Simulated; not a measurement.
# Nb: a trial structure relaxed, part 2 of 2

Aim: relax Nb from this start, iodine type (Cmce, No. 64), and see where it ends.

DFT PBE, scalar-relativistic, plane waves, PAW. Earlier steps stand in the parts before.

## 4. The relaxation

File input.yaml:

```yaml
crystal:
  lattice:
    - [0.0, 2.2324212972, 2.4708551989]
    - [1.6310012477, 0.0, 2.4708551989]
    - [1.6310012477, 2.2324212972, 0.0]
  atoms:
    - { symbol: Nb, position: [0.0, 0.0, 0.0] }
basis:
  ecutwfc: 420
kpoints:
  mp_grid: { grid: [24, 24, 24] }
hamiltonian:
  xc: pbe
scf:
  occupations: { method: gaussian, width: 0.1 }
output:
  forces: true
  stress: true
  eigenvalues: true
relax:
  adjacent_minimum: "off"
  f_tol: 0.01
  max_steps: 80
  cell: { stress_tol: 0.05 }
```

The log of the run:

```text
Warning: RAYON_NUM_THREADS=1 ignored (pool sized by the plan → 1); use --threads N
Engine: dft, x86_64-unknown-linux-gnu
Pseudopotentials: kind: paw
Pseudopotential: Nb, paw, valence charge 13, recommended cutoff 420 eV (normal), Nb.paw
Functional definition: PBE
  parameter kappa = 0.804
  parameter beta = 0.06672455060314922
  exchange = pbe_x(kappa = kappa, mu = beta*pi^2/3)
  correlation = pbe_c(beta = beta)
Crystal: 1 atoms, lattice volume = 17.993 Å³
Basis set: ecut = 420 eV, 347 PW (Γ), exchange–correlation on 48×40×40 points (8 copies of the dense FFT grid, shifted against one another)
Bands: 11, of which v1, the nominal top of the filled ones, is band 7 counted from 1 (6 counted from 0)
Symmetry: 8 space group operations
Space group: Fmmm (ITA 69), of the structure as read, at distance tolerance 2.6e-5 Å
k-points: 1963 of 13824
Non-local potential: Nb, projectors of the file, l = 0: 3, l = 1: 2, l = 2: 2, l = 3: 1
PAW form: soft (Blöchl's): semilocal exchange-correlation on the pseudo side does not see the compensation charge
PAW one-centre angular grid: Nb, 590 points (default); XC on 64 Gauss nodes
Initial density: superposition of atomic densities (neutral atoms: chi_scale 0, normalization atom), corrected by the library's trained network
Initial wavefunctions: pseudopotential atomic-orbital guess
Functional: x = pbe(κ = 0.804, μ = 0.2195149727645171), c = pbe(β = 0.06672455060314922)
SCF iter   1: F=—  HF=-4552.274425 eV  |F-HF|=—  |Δ(HF+E_count)|=         —  Δρ=3.13e-3  dr2=8.84e-4  ethr=1.77e-3  ⟨swp⟩=5.0  Hψ=125753  notcnv=0
preconditioner: auto → none  [metal: Δε(μ)=0.006 eV  Ē_g=7.624 eV  σ=0.100 eV  W_gap=0.03  n_scr=2 (ndim 8)  ℏωp=19.6 eV  f_vac=0.000  D(μ)=1.41/eV (n_scr^D=12)  sad-step TF]
SCF iter   2: F=—  HF=-4552.274424 eV  |F-HF|=—  |Δ(HF+E_count)|=   1.47e-6  Δρ=1.82e-3  dr2=3.06e-4  ethr=6.80e-6  ⟨swp⟩=1.9  Hψ=42096  notcnv=0
SCF iter   3: F=—  HF=-4552.274443 eV  |F-HF|=—  |Δ(HF+E_count)|=   1.89e-5  Δρ=2.86e-4  dr2=1.05e-5  ethr=2.35e-6  ⟨swp⟩=1.0  Hψ=21078  notcnv=0
SCF iter   4: F=—  HF=-4552.274439 eV  |F-HF|=—  |Δ(HF+E_count)|=   3.34e-6  Δρ=6.72e-5  dr2=2.18e-7  ethr=8.10e-8  ⟨swp⟩=2.1  Hψ=30686  notcnv=0
iter 5 did not close the SCF: its close was put off for the readings that it lacked (scf_convergence_deferred on its scf_iter line)
SCF iter   5: F=-4552.274439 eV  HF=-4552.274439 eV  |F-HF|=4.55e-9  |Δ(HF+E_count)|=   7.96e-8  Δρ=9.68e-6  dr2=6.01e-9  ethr=1.68e-9  ⟨swp⟩=2.0  Hψ=31919  notcnv=0
SCF iter   6: F=-4552.274439 eV  HF=-4552.274439 eV  |F-HF|=3.28e-10  |Δ(HF+E_count)|=   5.21e-9  Δρ=2.71e-6  dr2=5.51e-10  ethr=4.62e-11  ⟨swp⟩=1.7  Hψ=70768  notcnv=0
SCF 1 converged in 6 iterations: F = -4552.274439 eV  dr2 = 5.51e-10
relax step   1: F+E_penalty+E_count = -4552.27443950 eV  Δ(F+E_penalty+E_count) = +0.000e0 eV  max|allowed force component| = 0.000e0 eV/Å  Δτ_max = 0.0000 Å  P = +1.688 GPa  Ω = 17.993 Å³  (6 SCF iters, dr2 threshold 1.00e-7 eV, accepted)
Crystal: 1 atoms, lattice volume = 18.378 Å³
Basis set: ecut = 420 eV, 355 PW (Γ), exchange–correlation on 48×40×40 points (8 copies of the dense FFT grid, shifted against one another)
Initial density: handed on by an earlier stage of this run
Initial wavefunctions: those handed on with the density
iter 1 solved again at ethr=2.09e-5 eV; its pass at ethr=3.10e-3 eV (dr2=2.72e-3 eV) is discarded
SCF iter   1: F=—  HF=-4552.282450 eV  |F-HF|=—  |Δ(HF+E_count)|=         —  Δρ=4.96e-3  dr2=2.79e-3  ethr=2.09e-5  ⟨swp⟩=1.4  Hψ=164221  notcnv=0
preconditioner: auto → none  [metal: Δε(μ)=0.000 eV  Ē_g=7.457 eV  σ=0.100 eV  W_gap=0.00  n_scr=0 (ndim 8)  ℏωp=19.4 eV  f_vac=0.000  D(μ)=1.49/eV (n_scr^D=18)]
SCF iter   2: F=—  HF=-4552.281976 eV  |F-HF|=—  |Δ(HF+E_count)|=   4.74e-4  Δρ=2.14e-3  dr2=3.57e-4  ethr=2.09e-5  ⟨swp⟩=1.0  Hψ=21728  notcnv=0
SCF iter   3: F=—  HF=-4552.281995 eV  |F-HF|=—  |Δ(HF+E_count)|=   1.88e-5  Δρ=4.58e-4  dr2=1.48e-5  ethr=2.74e-6  ⟨swp⟩=1.0  Hψ=21593  notcnv=0
SCF iter   4: F=—  HF=-4552.281999 eV  |F-HF|=—  |Δ(HF+E_count)|=   4.08e-6  Δρ=5.95e-5  dr2=5.16e-7  ethr=1.14e-7  ⟨swp⟩=2.7  Hψ=31649  notcnv=0
SCF iter   5: F=-4552.281999 eV  HF=-4552.281999 eV  |F-HF|=2.37e-9  |Δ(HF+E_count)|=   1.33e-7  Δρ=1.24e-5  dr2=8.76e-9  ethr=7.69e-10  ⟨swp⟩=5.0  Hψ=104234  notcnv=0
SCF 2 converged in 5 iterations: F = -4552.281999 eV  dr2 = 8.76e-9
relax step   2: F+E_penalty+E_count = -4552.28199884 eV  Δ(F+E_penalty+E_count) = -7.559e-3 eV  max|allowed force component| = 0.000e0 eV/Å  Δτ_max = 0.0000 Å  P = -2.113 GPa  Ω = 18.378 Å³  energy of the carried Pulay correction = -6.844e-5 eV  (5 SCF iters, dr2 threshold 1.00e-7 eV, accepted)
Crystal: 1 atoms, lattice volume = 18.105 Å³
iter 1 solved again at ethr=1.16e-6 eV; its pass at ethr=3.10e-3 eV (dr2=1.51e-4 eV) is discarded
SCF iter   1: F=—  HF=-4552.284888 eV  |F-HF|=—  |Δ(HF+E_count)|=         —  Δρ=1.39e-3  dr2=1.71e-4  ethr=1.16e-6  ⟨swp⟩=2.1  Hψ=165941  notcnv=0
preconditioner: auto → none  [metal: Δε(μ)=0.001 eV  Ē_g=7.565 eV  σ=0.100 eV  W_gap=0.01  n_scr=0 (ndim 8)  ℏωp=19.5 eV  f_vac=0.000  D(μ)=1.49/eV (n_scr^D=18)]
SCF iter   2: F=—  HF=-4552.284869 eV  |F-HF|=—  |Δ(HF+E_count)|=   1.90e-5  Δρ=5.98e-4  dr2=2.29e-5  ethr=1.16e-6  ⟨swp⟩=1.1  Hψ=22274  notcnv=0
SCF iter   3: F=—  HF=-4552.284873 eV  |F-HF|=—  |Δ(HF+E_count)|=   4.24e-6  Δρ=1.19e-4  dr2=8.57e-7  ethr=1.76e-7  ⟨swp⟩=1.0  Hψ=21593  notcnv=0
SCF iter   4: F=-4552.284873 eV  HF=-4552.284873 eV  |F-HF|=6.60e-9  |Δ(HF+E_count)|=   3.11e-7  Δρ=9.64e-6  dr2=1.20e-8  ethr=7.69e-10  ⟨swp⟩=5.0  Hψ=102890  notcnv=0
SCF 3 converged in 4 iterations: F = -4552.284873 eV  dr2 = 1.20e-8
relax step   3: F+E_penalty+E_count = -4552.28487338 eV  Δ(F+E_penalty+E_count) = -2.875e-3 eV  max|allowed force component| = 0.000e0 eV/Å  Δτ_max = 0.0000 Å  P = +0.314 GPa  Ω = 18.105 Å³  energy of the carried Pulay correction = -1.657e-5 eV  (4 SCF iters, dr2 threshold 1.00e-7 eV, accepted)
Crystal: 1 atoms, lattice volume = 18.131 Å³
Basis set: ecut = 420 eV, 361 PW (Γ), exchange–correlation on 48×40×40 points (8 copies of the dense FFT grid, shifted against one another)
iter 1 solved again at ethr=5.24e-6 eV; its pass at ethr=3.10e-3 eV (dr2=6.82e-4 eV) is discarded
SCF iter   1: F=—  HF=-4552.286341 eV  |F-HF|=—  |Δ(HF+E_count)|=         —  Δρ=2.55e-3  dr2=6.51e-4  ethr=5.24e-6  ⟨swp⟩=1.5  Hψ=158468  notcnv=0
preconditioner: auto → none  [metal: Δε(μ)=0.001 eV  Ē_g=7.555 eV  σ=0.100 eV  W_gap=0.00  n_scr=0 (ndim 8)  ℏωp=19.5 eV  f_vac=0.000  D(μ)=1.52/eV (n_scr^D=18)]
SCF iter   2: F=—  HF=-4552.286209 eV  |F-HF|=—  |Δ(HF+E_count)|=   1.32e-4  Δρ=1.03e-3  dr2=6.87e-5  ethr=5.01e-6  ⟨swp⟩=1.0  Hψ=21749  notcnv=0
SCF iter   3: F=—  HF=-4552.286212 eV  |F-HF|=—  |Δ(HF+E_count)|=   3.23e-6  Δρ=2.57e-4  dr2=4.00e-6  ethr=5.29e-7  ⟨swp⟩=1.0  Hψ=21593  notcnv=0
SCF iter   4: F=—  HF=-4552.286213 eV  |F-HF|=—  |Δ(HF+E_count)|=   8.44e-7  Δρ=2.75e-5  dr2=1.31e-7  ethr=3.08e-8  ⟨swp⟩=2.0  Hψ=28478  notcnv=0
SCF iter   5: F=-4552.286213 eV  HF=-4552.286213 eV  |F-HF|=2.73e-12  |Δ(HF+E_count)|=   4.69e-8  Δρ=4.62e-6  dr2=1.63e-9  ethr=7.69e-10  ⟨swp⟩=4.7  Hψ=83645  notcnv=0
SCF 4 converged in 5 iterations: F = -4552.286213 eV  dr2 = 1.63e-9
relax step   4: F+E_penalty+E_count = -4552.28621292 eV  Δ(F+E_penalty+E_count) = -1.340e-3 eV  max|allowed force component| = 0.000e0 eV/Å  Δτ_max = 0.0000 Å  P = +0.021 GPa  Ω = 18.131 Å³  energy of the carried Pulay correction = -1.983e-5 eV  (5 SCF iters, dr2 threshold 1.00e-7 eV, accepted)
Crystal: 1 atoms, lattice volume = 18.121 Å³
Basis set: ecut = 420 eV, 369 PW (Γ), exchange–correlation on 48×40×40 points (8 copies of the dense FFT grid, shifted against one another)
iter 1 solved again at ethr=1.39e-5 eV; its pass at ethr=3.10e-3 eV (dr2=1.81e-3 eV) is discarded
SCF iter   1: F=—  HF=-4552.287528 eV  |F-HF|=—  |Δ(HF+E_count)|=         —  Δρ=4.06e-3  dr2=1.73e-3  ethr=1.39e-5  ⟨swp⟩=1.1  Hψ=161262  notcnv=0
preconditioner: auto → none  [metal: Δε(μ)=0.001 eV  Ē_g=7.557 eV  σ=0.100 eV  W_gap=0.01  n_scr=0 (ndim 8)  ℏωp=19.5 eV  f_vac=0.000  D(μ)=1.50/eV (n_scr^D=18)]
SCF iter   2: F=—  HF=-4552.287125 eV  |F-HF|=—  |Δ(HF+E_count)|=   4.03e-4  Δρ=1.60e-3  dr2=1.65e-4  ethr=1.33e-5  ⟨swp⟩=1.1  Hψ=22125  notcnv=0
SCF iter   3: F=—  HF=-4552.287128 eV  |F-HF|=—  |Δ(HF+E_count)|=   3.23e-6  Δρ=4.11e-4  dr2=9.48e-6  ethr=1.27e-6  ⟨swp⟩=1.0  Hψ=21593  notcnv=0
SCF iter   4: F=—  HF=-4552.287131 eV  |F-HF|=—  |Δ(HF+E_count)|=   2.59e-6  Δρ=1.59e-5  dr2=4.02e-8  ethr=7.69e-10  ⟨swp⟩=3.9  Hψ=80967  notcnv=0
SCF iter   5: F=-4552.287131 eV  HF=-4552.287131 eV  |F-HF|=9.65e-10  |Δ(HF+E_count)|=   8.94e-9  Δρ=3.46e-6  dr2=1.59e-9  ethr=3.09e-10  ⟨swp⟩=2.0  Hψ=69974  notcnv=0
the search or the solves at the SCF's close seem to have found levels that the self-consistency loop had missed (the run counts 3). By its estimate they hold under 1e-12 electrons; where the run keeps them, the occupations were computed again with them
SCF 5 converged in 5 iterations: F = -4552.287131 eV  dr2 = 1.59e-9
relax step   5: F+E_penalty+E_count = -4552.28713059 eV  Δ(F+E_penalty+E_count) = -9.177e-4 eV  max|allowed force component| = 0.000e0 eV/Å  Δτ_max = 0.0000 Å  P = +0.077 GPa  Ω = 18.121 Å³  energy of the carried Pulay correction = -1.472e-5 eV  (5 SCF iters, dr2 threshold 1.00e-7 eV, accepted)
Crystal: 1 atoms, lattice volume = 18.130 Å³
iter 1 solved again at ethr=4.32e-7 eV; its pass at ethr=3.10e-3 eV (dr2=5.61e-5 eV) is discarded
SCF iter   1: F=—  HF=-4552.287279 eV  |F-HF|=—  |Δ(HF+E_count)|=         —  Δρ=7.37e-4  dr2=4.87e-5  ethr=4.32e-7  ⟨swp⟩=2.9  Hψ=160410  notcnv=0
preconditioner: auto → none  [metal: Δε(μ)=0.000 eV  Ē_g=7.555 eV  σ=0.100 eV  W_gap=0.00  n_scr=0 (ndim 8)  ℏωp=19.5 eV  f_vac=0.000  D(μ)=1.50/eV (n_scr^D=18)]
SCF iter   2: F=—  HF=-4552.287272 eV  |F-HF|=—  |Δ(HF+E_count)|=   6.84e-6  Δρ=3.26e-4  dr2=7.08e-6  ethr=3.75e-7  ⟨swp⟩=1.0  Hψ=21593  notcnv=0
SCF iter   3: F=—  HF=-4552.287273 eV  |F-HF|=—  |Δ(HF+E_count)|=   5.73e-7  Δρ=6.10e-5  dr2=2.30e-7  ethr=5.45e-8  ⟨swp⟩=1.0  Hψ=21593  notcnv=0
SCF iter   4: F=-4552.287273 eV  HF=-4552.287273 eV  |F-HF|=1.77e-10  |Δ(HF+E_count)|=   5.52e-8  Δρ=2.99e-6  dr2=9.12e-10  ethr=7.69e-10  ⟨swp⟩=4.1  Hψ=62868  notcnv=0
SCF 6 converged in 4 iterations: F = -4552.287273 eV  dr2 = 9.12e-10
relax step   6: F+E_penalty+E_count = -4552.28727290 eV  Δ(F+E_penalty+E_count) = -1.423e-4 eV  max|allowed force component| = 0.000e0 eV/Å  Δτ_max = 0.0000 Å  P = -0.006 GPa  Ω = 18.130 Å³  energy of the carried Pulay correction = -1.587e-5 eV  (4 SCF iters, dr2 threshold 1.00e-7 eV, accepted)
Initial wavefunctions: pseudopotential atomic-orbital guess (no wavefunctions were taken with the density)
iter 1 solved again at ethr=2.59e-8 eV; its pass at ethr=3.10e-3 eV (dr2=3.37e-6 eV) is discarded
SCF iter   1: F=—  HF=-4552.287326 eV  |F-HF|=—  |Δ(HF+E_count)|=         —  Δρ=1.21e-4  dr2=2.60e-7  ethr=2.59e-8  ⟨swp⟩=3.1  Hψ=189265  notcnv=0
SCF iter   2: F=—  HF=-4552.287327 eV  |F-HF|=—  |Δ(HF+E_count)|=   1.04e-6  Δρ=5.88e-5  dr2=5.22e-8  ethr=2.00e-9  ⟨swp⟩=1.8  Hψ=29239  notcnv=0
SCF iter   3: F=—  HF=-4552.287328 eV  |F-HF|=—  |Δ(HF+E_count)|=   4.72e-7  Δρ=6.01e-6  dr2=7.98e-10  ethr=4.01e-10  ⟨swp⟩=2.9  Hψ=33303  notcnv=0
SCF iter   4: F=—  HF=-4552.287328 eV  |F-HF|=—  |Δ(HF+E_count)|=   5.09e-9  Δρ=8.73e-7  dr2=3.26e-11  ethr=6.14e-12  ⟨swp⟩=2.6  Hψ=32998  notcnv=0
SCF iter   5: F=-4552.287328 eV  HF=-4552.287328 eV  |F-HF|=9.09e-13  |Δ(HF+E_count)|=  6.28e-11  Δρ=1.06e-7  dr2=1.83e-12  ethr=1.00e-12  ⟨swp⟩=5.0  Hψ=73301  notcnv=0
SCF 7 converged in 5 iterations: F = -4552.287328 eV  dr2 = 1.83e-12
relax step   7: F+E_penalty+E_count = -4552.28732766 eV  Δ(F+E_penalty+E_count) = -5.476e-5 eV  max|allowed force component| = 0.000e0 eV/Å  Δτ_max = 0.0000 Å  P = -0.006 GPa  Ω = 18.130 Å³  stress off target by 9.13e-3 GPa  SCF on the basis re-selected at this cell (its energy is not comparable with the rows above)  (5 SCF iters)
basis re-selected at this cell: Δ(F+E_penalty+E_count) = -5.476e-5 eV, ΔP = -0.001 GPa vs the last step (what re-selecting the basis moved, of the pressure what is left beyond the Pulay correction that the steps carried, after the strain that the cell walked since its last selection, with what the two solves' SCF thresholds leave and, on support functions, any second-order correction that the steps lacked; it is no measure of the basis error at this ecutwfc). This SCF's stress stands 9.13e-3 GPa from its target on what of the cell is left free (relax.cell.stress_tol is 5.00e-2 GPa) and its largest allowed force component is 0.00e0 eV/Å (relax.f_tol is 1.00e-2 eV/Å): within both
SCF converged after 5 iterations
Free energy (F): -4552.287328 eV
Harris-Foulkes:  -4552.287328 eV  (|F-HF|=9.09e-13)
Internal energy: -4552.279846 eV  (E = F + TS)
E sigma→0 (E₀):  -4552.283587 eV
Entropy (-TS):   -0.007482 eV (-7.482 meV/atom)
Fermi energy:    17.648801 eV
--- Per-component energies (eV) ---
  E_band       = -69.104965
  E_kinetic    = 394.989628
  E_local      = -697.236323  (includes V_loc(G=0)·N_el)
  E_nonlocal   = 119.898204
  E_hartree    = 217.021796
  E_xc         = -175.671117
  E_vxc        = -213.127465  (∫ρ·V_xc dr)
  E_paw        = -3073.415132  (= ΣΔE_a)
  E_vpaw       = -107.672644  (= ΣTr[D̂ρ^β])
  E_aug_tail   = 0.000006  (compensation charges beyond the density's cutoff)
  E_ewald      = -1337.866907
  E_smearing   = -0.007482  (= −TS)
  E_closure    = -0.000000  (closes the sum)
  Σ components = -4552.287328   (vs F -4552.287328, Δ=0.00e0)
--- Forces (eV/Å), atoms counted from 1 ---
  atom   1  Nb     0.00000000    -0.00000000    -0.00000000
  max |Σ_I F_I| component: 2.39e-32 eV/Å
--- Stress (GPa, compression-positive) ---
       -0.007998       0.000000      -0.000000
        0.000000      -0.001991      -0.000000
       -0.000000      -0.000000      -0.009133
  P = ⅓ Tr σ = -0.0064 GPa (-0.064 kbar)
--- Band table (eV; the first three rows and the last of 1963) ---
  k-point 0: bands = ["-36.7005", "-12.0270", "-12.0266", "-12.0262", "11.7458", "18.0078", "18.0098", "18.0114", "20.8972", "20.8975", "31.7593"]
  k-point 1: bands = ["-36.6965", "-12.0511", "-12.0341", "-12.0268", "11.8176", "17.9651", "18.0001", "18.0780", "20.8258", "20.8974", "31.8210"]
  k-point 2: bands = ["-36.6847", "-12.1225", "-12.0558", "-12.0274", "12.0275", "17.8376", "17.9638", "18.2813", "20.6474", "20.8993", "31.9840"]
  k-point 1962: bands = ["-36.4600", "-13.3576", "-12.4465", "-12.0386", "13.9540", "16.0016", "19.9025", "20.9288", "21.6049", "23.9657", "29.2045"]
--- Relaxed structure (6 steps of the walk, 6 accepted, 1 SCFs on fresh bases) ---
  F+E_penalty+E_count = -4552.28732766 eV   max|allowed force component| = 0.000e0 eV/Å   (the final SCF, on the basis selected at the relaxed cell)
  cell:  # Å, volume = 18.1295 Å³
    - [2.8721969920663104e-33, 2.3400965749646434, 2.3406756711645107]
    - [1.6549371988590869, 5.087695333295528e-32, 2.3406756711645107]
    - [1.6549371988590869, 2.3400965749646434, 5.282228945416622e-32]
  atoms:
    - { symbol: Nb, position: [0.0, 0.0, 0.0] }
```

Run time: 3.1 min. Hardware: 1 thread of an x86-64 CPU, shared host; peak memory 0.79 GiB.

Relaxation path:

| step | energy from step 1 (eV/cell) | largest force component (eV/Å) | pressure (GPa) | volume (Å³) |
| --- | --- | --- | --- | --- |
| 1 | 0.0000 | 0.0000 | 1.69 | 17.99 |
| 2 | -0.0076 | 0.0000 | -2.11 | 18.38 |
| 3 | -0.0104 | 0.0000 | 0.31 | 18.10 |
| 4 | -0.0118 | 0.0000 | 0.02 | 18.13 |
| 5 | -0.0127 | 0.0000 | 0.08 | 18.12 |
| 6 | -0.0128 | 0.0000 | -0.01 | 18.13 |
| 7 | -0.0129 | 0.0000 | -0.01 | 18.13 |

Step 1 is the start. Step 7 repeats the geometry before it on a plane-wave basis chosen anew for that cell, so its energy need not be comparable with the rows above.

Lengths and angles in the start's conventional setting:

|  | before | after | change |
| --- | --- | --- | --- |
| a (Å) | 3.262 | 3.310 | +1.5 % |
| b (Å) | 4.465 | 4.680 | +4.8 % |
| c (Å) | 4.942 | 4.681 | -5.3 % |
| volume (Å³/atom) | 17.99 | 18.13 | +0.8 % |
| shortest distance (Å) | 2.765 | 2.866 | +3.7 % |
| space group (0.01 Å) | Fmmm | Im-3m | changed |

## 5. Results

This closing draws on all 2 parts. Changes of volume or cell count from the first structure of part 1.

| quantity | value |
| --- | --- |
| cell (conventional) | a = 3.310 Å, b = 3.310 Å, c = 3.310 Å, α = 90.00°, β = 90.00°, γ = 90.00° |
| space group | Im-3m (No. 229) |
| volume | 18.13 Å³/atom |
| gap on the mesh | none (metal) |

In words: The structure ended in another space group than at the start: Cmce to Im-3m.
